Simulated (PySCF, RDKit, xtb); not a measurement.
# Which structure has the formula SiH4SeO?, part 2 of 4

Task: start from the formula SiH4SeO, draw up candidate structures, narrow them down in stages, and characterise the one that lies lowest at 298.15 K.

xtb, the unnamed code and PySCF; isolated molecules.

## (5) Third filter: density-functional geometries

3 candidates are relaxed at PBE0-D4/def2-SVP (chosen among the lowest in one piece). The first, c755a:

File run.py:

```python
from pyscf import gto, dft
from pyscf.geomopt.geometric_solver import kernel as optimise

mol = gto.Mole()
mol.atom = '''
O        1.807499      -0.813189      -0.180239
Se      -1.061440      -2.142256      -0.881658
Si       0.858584      -1.016601      -1.471002
H        1.443897      -1.874953      -2.489358
H        0.540068       0.346722      -1.843841
H        2.052710      -1.516650       0.416428
H       -1.441885      -1.241135       0.166880
'''
mol.verbose = 3
mol.spin = 0
mol.max_memory = 3720
mol.basis = 'def2-svp'
mol.build()

mf = dft.RKS(mol, xc='pbe0')
mf = mf.density_fit(auxbasis='def2-universal-jkfit')
mf.grids.level = 3
mf.disp = 'd4'
mf.max_cycle = 100
mf.conv_tol = 1e-09
converged, mol_eq = optimise(mf, maxsteps=120, convergence_set='GAU')
print('converged:', converged)
print(mol_eq.tostring())

mf.reset(mol_eq)
mol = mol_eq
mf.kernel()
if not mf.converged:
    mf = mf.newton().run(mf.mo_coeff, mf.mo_occ)
e_tot = mf.e_tot
print('E = %.10f Eh' % e_tot)
```

Run with:

```bash
OMP_NUM_THREADS=2 python run.py
```

The program printed:

```text
#|     Arguments passed to driver run_optimizer():      |#
convergence_set           GAU
maxiter                   120
----------------------------------------------------------
Custom engine selected.
Bonds will be generated from interatomic distances less than 1.20 times sum of covalent radii
21 internal coordinates being used (instead of 21 Cartesians)
Internal coordinate system (atoms numbered from 1):
Distance 1-3
Distance 1-6
Distance 2-3
Distance 2-7
Distance 3-4
Distance 3-5
Angle 3-1-6
Angle 3-2-7
Angle 1-3-2
Angle 1-3-4
Angle 1-3-5
Angle 2-3-4
Angle 2-3-5
Angle 4-3-5
Dihedral 6-1-3-2
Dihedral 6-1-3-4
Dihedral 6-1-3-5
Dihedral 7-2-3-1
Dihedral 7-2-3-4
Dihedral 7-2-3-5
Translation-X 1-7
Translation-Y 1-7
Translation-Z 1-7
Rotation-A 1-7
Rotation-B 1-7
Rotation-C 1-7
> ===== Optimization Info: ====
> Job type: Energy minimization
> Maximum number of optimization cycles: 120
> Initial / maximum trust radius (Angstrom): 0.100 / 0.300
> Convergence Criteria:
> Will converge when all 5 criteria are reached:
>  |Delta-E| < 1.00e-06
>  RMS-Grad  < 3.00e-04
>  Max-Grad  < 4.50e-04
>  RMS-Disp  < 1.20e-03
>  Max-Disp  < 1.80e-03
> === End Optimization Info ===

Geometry optimization cycle 1
Cartesian coordinates (Angstrom)
 Atom        New coordinates             dX        dY        dZ
   O   1.807499  -0.813189  -0.180239   -0.000000  0.000000  0.000000
  Se  -1.061440  -2.142256  -0.881658    0.000000  0.000000  0.000000
  Si   0.858584  -1.016601  -1.471002    0.000000  0.000000  0.000000
   H   1.443897  -1.874953  -2.489358    0.000000  0.000000  0.000000
   H   0.540068   0.346722  -1.843841    0.000000  0.000000  0.000000
   H   2.052710  -1.516650   0.416428    0.000000  0.000000  0.000000
   H  -1.441885  -1.241135   0.166880    0.000000  0.000000 -0.000000

WARN: Mole.unit (angstrom) is changed to Bohr

converged SCF energy = -2767.80270338794
--------------- DFRKS_Scanner gradients ---------------
         x                y                z
0 O    -0.0194255562    -0.0103731886    -0.0200323122
1 Se    -0.0050896317     0.0140798126     0.0160147060
2 Si     0.0240176310     0.0090374658    -0.0058135808
3 H    -0.0039454314     0.0057610848     0.0127704145
4 H     0.0019639224    -0.0117535687     0.0100517318
5 H    -0.0002840791     0.0062178841    -0.0014472203
6 H     0.0027867458    -0.0129171801    -0.0115048843
----------------------------------------------
cycle 1: E = -2767.80270339  dE = -2767.8  norm(grad) = 0.0534966
Step    0 : Gradient = 2.022e-02/2.977e-02 (rms/max) Energy = -2767.8027033879
Hessian Eigenvalues: 2.30000e-02 2.30000e-02 5.00000e-02 ... 2.25685e-01 4.84421e-01 5.66819e-01

Geometry optimization cycle 2
Cartesian coordinates (Angstrom)
 Atom        New coordinates             dX        dY        dZ
   O   1.841286  -0.810780  -0.139076    0.033787  0.002409  0.041163
  Se  -1.057702  -2.180188  -0.893634    0.003738 -0.037932 -0.011976
  Si   0.842352  -1.014671  -1.432448   -0.016232  0.001930  0.038554
   H   1.426172  -1.871067  -2.507783   -0.017725  0.003886 -0.018425
   H   0.508556   0.362775  -1.883610   -0.031512  0.016053 -0.039769
   H   2.094692  -1.543275   0.426753    0.041982 -0.026625  0.010325
   H  -1.457672  -1.204732   0.144130   -0.015787  0.036403 -0.022750
converged SCF energy = -2767.80682332739
--------------- DFRKS_Scanner gradients ---------------
         x                y                z
0 O    -0.0051478743    -0.0059175233    -0.0043351311
1 Se    -0.0006551570    -0.0025858341    -0.0019647606
2 Si     0.0069557587     0.0046816744     0.0003932198
3 H    -0.0002494816    -0.0019438104     0.0009877496
4 H    -0.0017032683     0.0012702459     0.0008129593
5 H     0.0013648765     0.0028113222     0.0015435771
6 H    -0.0005269760     0.0017349419     0.0025870012
----------------------------------------------
cycle 2: E = -2767.80682333  dE = -0.00411994  norm(grad) = 0.0139235
Step    1 : Displace = 4.529e-02/5.384e-02 (rms/max) Trust = 1.000e-01 (=) Grad = 5.263e-03/8.962e-03 (rms/max) E (change) = -2767.8068233274 (-4.120e-03) Quality = 1.053
Hessian Eigenvalues: 2.25451e-02 2.30005e-02 4.99982e-02 ... 2.36786e-01 4.60055e-01 5.66188e-01

Geometry optimization cycle 3
Cartesian coordinates (Angstrom)
 Atom        New coordinates             dX        dY        dZ
   O   1.853587  -0.800329  -0.130626    0.012300  0.010450  0.008450
  Se  -1.055773  -2.190417  -0.879186    0.001929 -0.010229  0.014449
  Si   0.834062  -1.020982  -1.415940   -0.008290 -0.006311  0.016509
   H   1.424469  -1.855878  -2.507654   -0.001703  0.015189  0.000129
   H   0.511062   0.351510  -1.887413    0.002505 -0.011265 -0.003803
   H   2.102637  -1.555439   0.409031    0.007944 -0.012164 -0.017723
   H  -1.475542  -1.194817   0.123904   -0.017870  0.009914 -0.020225
converged SCF energy = -2767.80730883065
--------------- DFRKS_Scanner gradients ---------------
         x                y                z
0 O    -0.0016320818    -0.0028208623    -0.0016558904
1 Se    -0.0007148412    -0.0011492757    -0.0010213987
2 Si     0.0016947494     0.0019666867     0.0014710455
3 H     0.0001863584    -0.0009154936    -0.0004321522
4 H    -0.0004901600     0.0007290300    -0.0001907639
5 H     0.0007987439     0.0016378536     0.0009577987
6 H     0.0001810882     0.0006014722     0.0008783232
----------------------------------------------
cycle 3: E = -2767.80730883  dE = -0.000485503  norm(grad) = 0.0056933
Step    2 : Displace = 1.985e-02/2.845e-02 (rms/max) Trust = 1.414e-01 (+) Grad = 2.152e-03/3.656e-03 (rms/max) E (change) = -2767.8073088307 (-4.855e-04) Quality = 1.383
Hessian Eigenvalues: 1.94063e-02 2.30003e-02 4.99696e-02 ... 2.30386e-01 4.60542e-01 5.65882e-01

Geometry optimization cycle 4
Cartesian coordinates (Angstrom)
 Atom        New coordinates             dX        dY        dZ
   O   1.862010  -0.792445  -0.124914    0.008423  0.007884  0.005713
  Se  -1.045644  -2.198143  -0.861321    0.010129 -0.007726  0.017864
  Si   0.832034  -1.023722  -1.406433   -0.002028 -0.002740  0.009507
   H   1.427208  -1.846285  -2.502631    0.002739  0.009594  0.005023
   H   0.509267   0.343672  -1.887370   -0.001794 -0.007838  0.000043
   H   2.102418  -1.571146   0.386628   -0.000219 -0.015707 -0.022403
   H  -1.496148  -1.184949   0.106879   -0.020605  0.009868 -0.017025
converged SCF energy = -2767.80744925038
--------------- DFRKS_Scanner gradients ---------------
         x                y                z
0 O     0.0000697726    -0.0002748892    -0.0002542827
1 Se     0.0000123561     0.0001334969    -0.0004130889
2 Si    -0.0007159074    -0.0004095356     0.0011502502
3 H     0.0001403340     0.0002118197    -0.0004214090
4 H     0.0002296349     0.0000024079    -0.0003941753
5 H     0.0000983224     0.0003996649     0.0001747172
6 H     0.0001785163    -0.0000179159     0.0001622553
----------------------------------------------
cycle 4: E = -2767.80744925  dE = -0.00014042  norm(grad) = 0.0017452
Step    3 : Displace = 1.886e-02/2.818e-02 (rms/max) Trust = 2.000e-01 (+) Grad = 6.596e-04/1.415e-03 (rms/max) E (change) = -2767.8074492504 (-1.404e-04) Quality = 1.129
Hessian Eigenvalues: 1.64723e-02 2.30016e-02 4.99237e-02 ... 2.32938e-01 4.61407e-01 5.65482e-01

Geometry optimization cycle 5
Cartesian coordinates (Angstrom)
 Atom        New coordinates             dX        dY        dZ
   O   1.864042  -0.792019  -0.123907    0.002032  0.000426  0.001007
  Se  -1.040901  -2.201032  -0.855135    0.004743 -0.002889  0.006186
  Si   0.833321  -1.022826  -1.405746    0.001287  0.000896  0.000687
   H   1.428297  -1.847144  -2.499683    0.001090 -0.000859  0.002948
   H   0.505708   0.343738  -1.884656   -0.003559  0.000066  0.002714
   H   2.102324  -1.576958   0.379684   -0.000094 -0.005811 -0.006944
   H  -1.503089  -1.181153   0.099742   -0.006941  0.003796 -0.007137
converged SCF energy = -2767.8074667325
--------------- DFRKS_Scanner gradients ---------------
         x                y                z
0 O     0.0001313156     0.0001021377    -0.0000284062
1 Se     0.0000415664     0.0002541208    -0.0001104296
2 Si    -0.0004715937    -0.0003722647     0.0005095666
3 H     0.0000412502     0.0002135493    -0.0001558069
4 H     0.0001672471    -0.0000630125    -0.0002558095
5 H    -0.0000236166     0.0000573842     0.0000305156
6 H     0.0001273873    -0.0001475997     0.0000160208
----------------------------------------------
cycle 5: E = -2767.80746673  dE = -1.74821e-05  norm(grad) = 0.000969348
Step    4 : Displace = 6.544e-03/1.045e-02 (rms/max) Trust = 2.828e-01 (+) Grad = 3.664e-04/7.878e-04 (rms/max) E (change) = -2767.8074667325 (-1.748e-05) Quality = 1.447
Hessian Eigenvalues: 1.14907e-02 2.30003e-02 4.96937e-02 ... 2.28380e-01 4.61102e-01 5.65740e-01

Geometry optimization cycle 6
Cartesian coordinates (Angstrom)
 Atom        New coordinates             dX        dY        dZ
   O   1.865864  -0.793275  -0.123582    0.001822 -0.001255  0.000324
  Se  -1.037473  -2.204340  -0.850488    0.003428 -0.003308  0.004647
  Si   0.834629  -1.022606  -1.405486    0.001308  0.000220  0.000260
   H   1.428852  -1.849461  -2.497472    0.000555 -0.002317  0.002211
   H   0.501259   0.344005  -1.879676   -0.004450  0.000267  0.004980
   H   2.104524  -1.581609   0.374772    0.002199 -0.004652 -0.004912
   H  -1.510122  -1.176893   0.091320   -0.007033  0.004259 -0.008422
converged SCF energy = -2767.80747405586
--------------- DFRKS_Scanner gradients ---------------
         x                y                z
0 O     0.0000453728     0.0001702555     0.0000857653
1 Se     0.0000080174     0.0000760388     0.0000283543
2 Si    -0.0000191576    -0.0000338537    -0.0000873621
3 H    -0.0000195032     0.0000366117     0.0000386558
4 H     0.0000334828    -0.0000383889    -0.0000533063
5 H    -0.0000658937    -0.0000935571    -0.0000378555
6 H     0.0000324113    -0.0000736096     0.0000324767
----------------------------------------------
cycle 6: E = -2767.80747406  dE = -7.32337e-06  norm(grad) = 0.000291375
Step    5 : Displace = 6.389e-03/1.138e-02 (rms/max) Trust = 3.000e-01 (+) Grad = 1.101e-04/1.960e-04 (rms/max) E (change) = -2767.8074740559 (-7.323e-06) Quality = 1.162
Hessian Eigenvalues: 8.96249e-03 2.29827e-02 4.91710e-02 ... 2.39697e-01 4.61143e-01 5.66275e-01

Geometry optimization cycle 7
Cartesian coordinates (Angstrom)
 Atom        New coordinates             dX        dY        dZ
   O   1.866755  -0.794659  -0.123623    0.000891 -0.001385 -0.000041
  Se  -1.037358  -2.205845  -0.849696    0.000115 -0.001505  0.000792
  Si   0.834633  -1.023552  -1.404851    0.000004 -0.000946  0.000634
   H   1.428575  -1.850268  -2.497167   -0.000277 -0.000808  0.000305
   H   0.499506   0.343385  -1.876930   -0.001753 -0.000620  0.002747
   H   2.107168  -1.582922   0.373949    0.002645 -0.001312 -0.000822
   H  -1.513351  -1.175124   0.086992   -0.003229  0.001770 -0.004329
converged SCF energy = -2767.80747534302
--------------- DFRKS_Scanner gradients ---------------
         x                y                z
0 O     0.0000299185     0.0001251754     0.0000873019
1 Se    -0.0000076659    -0.0000011255     0.0000255354
2 Si     0.0000456964     0.0000427677    -0.0001583778
3 H    -0.0000172174    -0.0000204448     0.0000437068
4 H    -0.0000012966    -0.0000075203    -0.0000040586
5 H    -0.0000501270    -0.0000737886    -0.0000279176
6 H     0.0000152235    -0.0000223719     0.0000403444
----------------------------------------------
cycle 7: E = -2767.80747534  dE = -1.28716e-06  norm(grad) = 0.000260182
Step    6 : Displace = 2.808e-03/5.310e-03 (rms/max) Trust = 3.000e-01 (=) Grad = 9.834e-05/1.703e-04 (rms/max) E (change) = -2767.8074753430 (-1.287e-06) Quality = 1.507
Hessian Eigenvalues: 5.16609e-03 2.29756e-02 4.61537e-02 ... 2.33433e-01 4.61667e-01 5.65130e-01

Geometry optimization cycle 8
Cartesian coordinates (Angstrom)
 Atom        New coordinates             dX        dY        dZ
   O   1.868328  -0.797761  -0.123624    0.001573 -0.003101 -0.000001
  Se  -1.038101  -2.208436  -0.849130   -0.000743 -0.002590  0.000566
  Si   0.834205  -1.026031  -1.403216   -0.000428 -0.002479  0.001636
   H   1.427858  -1.851276  -2.496922   -0.000717 -0.001008  0.000245
   H   0.496972   0.341466  -1.872285   -0.002534 -0.001919  0.004644
   H   2.112522  -1.585317   0.373067    0.005354 -0.002395 -0.000882
   H  -1.519526  -1.172545   0.079159   -0.006175  0.002579 -0.007833
converged SCF energy = -2767.80747656402
--------------- DFRKS_Scanner gradients ---------------
         x                y                z
0 O     0.0000245473     0.0000297433     0.0000476336
1 Se    -0.0000162685    -0.0000597702     0.0000064280
2 Si     0.0000486894     0.0000629840    -0.0001224102
3 H    -0.0000021054    -0.0000471453     0.0000179901
4 H    -0.0000262919     0.0000228156     0.0000327594
5 H    -0.0000159746    -0.0000020477    -0.0000052402
6 H     0.0000010591     0.0000344108     0.0000285856
----------------------------------------------
cycle 8: E = -2767.80747656  dE = -1.221e-06  norm(grad) = 0.000189951
Step    7 : Displace = 5.012e-03/9.329e-03 (rms/max) Trust = 3.000e-01 (=) Grad = 7.179e-05/1.460e-04 (rms/max) E (change) = -2767.8074765640 (-1.221e-06) Quality = 1.082
Hessian Eigenvalues: 4.66173e-03 2.30666e-02 4.30093e-02 ... 2.31861e-01 4.61840e-01 5.65216e-01

Geometry optimization cycle 9
Cartesian coordinates (Angstrom)
 Atom        New coordinates             dX        dY        dZ
   O   1.868615  -0.799326  -0.123437    0.000286 -0.001565  0.000188
  Se  -1.038784  -2.209288  -0.849509   -0.000683 -0.000853 -0.000378
  Si   0.833886  -1.027248  -1.402522   -0.000318 -0.001217  0.000693
   H   1.427584  -1.851564  -2.496899   -0.000274 -0.000289  0.000024
   H   0.496641   0.340401  -1.871131   -0.000331 -0.001065  0.001155
   H   2.114070  -1.586648   0.372963    0.001548 -0.001331 -0.000104
   H  -1.521799  -1.172349   0.076704   -0.002273  0.000196 -0.002454
converged SCF energy = -2767.80747673229
--------------- DFRKS_Scanner gradients ---------------
         x                y                z
0 O     0.0000242748     0.0000098290     0.0000110437
1 Se    -0.0000042342    -0.0000287180     0.0000055154
2 Si     0.0000054548     0.0000223324    -0.0000528637
3 H     0.0000037057    -0.0000162950     0.0000056732
4 H    -0.0000172154     0.0000140533     0.0000180352
5 H    -0.0000004758     0.0000135975     0.0000086235
6 H     0.0000018751     0.0000257395     0.0000094232
----------------------------------------------
cycle 9: E = -2767.80747673  dE = -1.68265e-07  norm(grad) = 8.4551e-05
Step    8 : Displace = 1.480e-03/2.657e-03 (rms/max) Trust = 3.000e-01 (=) Grad = 3.196e-05/5.765e-05 (rms/max) E (change) = -2767.8074767323 (-1.683e-07) Quality = 0.898
Hessian Eigenvalues: 4.61724e-03 2.20882e-02 2.94040e-02 ... 2.28254e-01 4.58623e-01 5.65213e-01

Geometry optimization cycle 10
Cartesian coordinates (Angstrom)
 Atom        New coordinates             dX        dY        dZ
   O   1.868382  -0.800966  -0.123057   -0.000233 -0.001640  0.000379
  Se  -1.039552  -2.209963  -0.850370   -0.000768 -0.000674 -0.000861
  Si   0.833614  -1.028361  -1.402118   -0.000272 -0.001113  0.000404
   H   1.427426  -1.852045  -2.496896   -0.000158 -0.000480  0.000003
   H   0.496907   0.339432  -1.870671    0.000267 -0.000969  0.000460
   H   2.114396  -1.588311   0.372997    0.000326 -0.001663  0.000034
   H  -1.523335  -1.172970   0.075297   -0.001536 -0.000622 -0.001407
converged SCF energy = -2767.80747677191
--------------- DFRKS_Scanner gradients ---------------
         x                y                z
0 O     0.0000165486    -0.0000044451    -0.0000188665
1 Se     0.0000067706     0.0000070274     0.0000093973
2 Si    -0.0000186114    -0.0000105389     0.0000178261
3 H     0.0000057152     0.0000123149    -0.0000041781
4 H    -0.0000057112     0.0000030885    -0.0000027219
5 H     0.0000058299     0.0000249650     0.0000100652
6 H     0.0000029554     0.0000081882    -0.0000061062
----------------------------------------------
cycle 10: E = -2767.80747677  dE = -3.96194e-08  norm(grad) = 5.22616e-05
Step    9 : Displace = 6.689e-04/1.161e-03 (rms/max) Trust = 3.000e-01 (=) Grad = 1.975e-05/2.784e-05 (rms/max) E (change) = -2767.8074767719 (-3.962e-08) Quality = 0.401
Hessian Eigenvalues: 4.61724e-03 2.20882e-02 2.94040e-02 ... 2.28254e-01 4.58623e-01 5.65213e-01
Converged! =D

converged: True
O           1.86838207       -0.80096559       -0.12305709
Se         -1.03955203       -2.20996253       -0.85037009
Si          0.83361399       -1.02836083       -1.40211847
H           1.42742607       -1.85204475       -2.49689577
H           0.49690710        0.33943173       -1.87067109
H           2.11439558       -1.58831088        0.37299722
H          -1.52333463       -1.17297040        0.07529730
converged SCF energy = -2767.80747677194
E = -2767.8074767719 Eh
```

It took 47 s on 2 threads of Arm Neoverse V1, shared host; peak memory 0.84 GiB.

Energy change by step (eV): 0.0000, -0.1121, -0.1253, -0.1291, -0.1296, -0.1298, -0.1299, -0.1299, -0.1299, -0.1299.

After the run. Bond lengths: O1–Si3 1.661 Å, Se2–Si3 2.282 Å, Si3–H4 1.493 Å, Si3–H5 1.485 Å, O1–H6 0.963 Å, Se2–H7 1.472 Å. Angles: O1–Si3–Se2 113.3°, O1–Si3–H4 113.1°, O1–Si3–H5 105.0°, Se2–Si3–H4 102.6°, Se2–Si3–H5 111.5°, Si3–O1–H6 116.4°, Si3–Se2–H7 93.3°, H4–Si3–H5 111.5°.

(Part 2 of 4 ends here.)
